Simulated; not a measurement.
# ScBi: the cost of one run

Computed with an electronic-structure code (DFT PBE, scalar-relativistic, plane waves, PAW, unless a step's input says otherwise).

## Step 1: The starting structure

Symmetry: F-43m, No. 216, cubic system. The conventional cell has a = 6.739 Å, b = 6.739 Å, c = 6.739 Å, α = 90.00°, β = 90.00°, γ = 90.00°. Sc (site symmetry -43m) has 4 Bi at 2.92 Å in its first shell of neighbours. Bi (site symmetry -43m) has 4 Sc at 2.92 Å in its first shell of neighbours.

As a file:

```
Sc Bi
1.0
     0.00000    3.36946    3.36946
     3.36946    0.00000    3.36946
     3.36946    3.36946    0.00000
Sc Bi
1 1
Cartesian
  0.0000 0.0000 0.0000
  1.6847 1.6847 1.6847
```

An earlier run at PBE left this cell at 38.254 Å³/atom and 0.00 GPa (10×10×10 mesh).

Volume factors to run: 0.980, 1.020, 0.960, 1.040, 1.070, 1.100, 0.945.

## Step 2: At 0.980 of the relaxed volume

input.yaml

```yaml
crystal:
  lattice:
    - [0.0, 3.3468495738, 3.3468495738]
    - [3.3468495738, 0.0, 3.3468495738]
    - [3.3468495738, 3.3468495738, 0.0]
  atoms:
    - { symbol: Sc, position: [0.0, 0.0, 0.0] }
    - { symbol: Bi, position: [0.25, 0.25, 0.25] }
basis:
  ecutwfc: 420
  ecutrho_ratio: 4
kpoints:
  mp_grid: { grid: [10, 10, 10] }
hamiltonian:
  xc: pbe
scf:
  occupations: { method: gaussian, width: 0.05 }
output:
  forces: true
  stress: true
  eigenvalues: true
```

The run is started by

```sh
$ dft run input.yaml --threads 2 --pin off --max-ram 2662MiB --backend cpu --events-out ev --progress --plain --runs-dir out
```

What time and memory should one allow on 2 threads of Arm Neoverse V2, shared host?

About 3 s, with a peak of 0.38 GiB.
